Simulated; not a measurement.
# Nb3Ag: what a guessed cell relaxes into, part 3 of 4

Where does this trial cell of Nb3Ag go when cell and atoms are let free?

DFT PBE, scalar-relativistic, plane waves, PAW. The steps go on from the part before.

**4. Spin check on a coarse mesh**

Input file input.yaml:

```yaml
crystal:
  lattice:
    - [7.3762931111, 0.0, 0.0]
    - [-3.6881465556, 6.38805722, 0.0]
    - [0.0, 0.0, 4.9039944769]
  atoms:
    - { symbol: Nb, position: [0.7799490527, 0.2200509473, 0.0], spin: 1.0 }
    - { symbol: Nb, position: [0.7799490527, 0.5598981054, 0.0], spin: 1.0 }
    - { symbol: Nb, position: [0.4401018946, 0.2200509473, 0.0], spin: 1.0 }
    - { symbol: Nb, position: [0.2200509473, 0.7799490527, 0.0], spin: 1.0 }
    - { symbol: Nb, position: [0.2200509473, 0.4401018946, 0.0], spin: 1.0 }
    - { symbol: Nb, position: [0.5598981054, 0.7799490527, 0.0], spin: 1.0 }
    - { symbol: Ag, position: [0.0, 0.0, 0.5] }
    - { symbol: Ag, position: [0.0, 0.0, 0.0] }
basis:
  ecutwfc: 420
kpoints:
  mp_grid: { grid: [3, 3, 4] }
hamiltonian:
  xc: pbe
scf:
  occupations: { method: gaussian, width: 0.1 }
  lower_state_search: "off"
output:
  forces: true
  stress: true
  eigenvalues: true
  populations: true
magnetization:
  spin_polarized: true
```

Launch:

```bash
$ dft run input.yaml --threads 1 --pin off --max-ram 2560MiB --backend cpu --events-out ev --progress --plain --runs-dir out
```

Output, cut to the lines that bear on the results:

```text
[...]
SCF converged after 18 iterations
Magnetization: 1.2254 μB (58.6127 up, 57.3873 down)
Absolute magnetization: 1.2271 μB (∫|ρ↑−ρ↓|, with the PAW one-centre terms)
Spin contamination: 0.0074 ħ² per cell (⟨S²⟩ above its minimum at these occupations)
[...]
Free energy (F): -42480.529977 eV
[...]
E sigma→0 (E₀):  -42480.488918 eV
Entropy (-TS):   -0.082117 eV (-10.265 meV/atom)
Fermi energy:    9.611625 eV
[...]
  P = ⅓ Tr σ = 0.0205 GPa (0.205 kbar)
--- Band table (eV; the first three rows and the last of 18) ---
[...]
--- Löwdin populations: 8 sites ---
  site symbol       q [e]    m [muB]
     0     Nb     13.0011     0.1963
     1     Nb     13.0011     0.1963
     2     Nb     13.0011     0.1963
     3     Nb     13.0011     0.1963
     4     Nb     13.0011     0.1963
     5     Nb     13.0011     0.1963
     6     Ag     18.8207     0.0008
     7     Ag     18.6567     0.0137
  spilling = 0.004448 (of n_electrons = 116.000000)
```

It took 29 s on 1 thread of Arm Neoverse V2, shared host; peak memory 0.64 GiB.

Per atom:

| atom | moment in the atom's sphere (μB) | Löwdin electrons |
| --- | --- | --- |
| Nb1 | 0.11 | 13.00 |
| Nb2 | 0.11 | 13.00 |
| Nb3 | 0.11 | 13.00 |
| Nb4 | 0.11 | 13.00 |
| Nb5 | 0.11 | 13.00 |
| Nb6 | 0.11 | 13.00 |
| Ag7 | 0.00 | 18.82 |
| Ag8 | 0.01 | 18.66 |

The Löwdin counts miss 0.52 of the 116 electrons, which the atomic orbitals do not span, so they are no charges.

The same cell is solved with trial moments on Nb. The largest site moment that stays is 0.11 μB and the cell's total 1.23 μB. The workflow keeps spin only above 0.25 μB on a site, so the next run goes without spin, although a moment survived, so a magnetic state may lie a little lower.

[end of part 3 of 4]
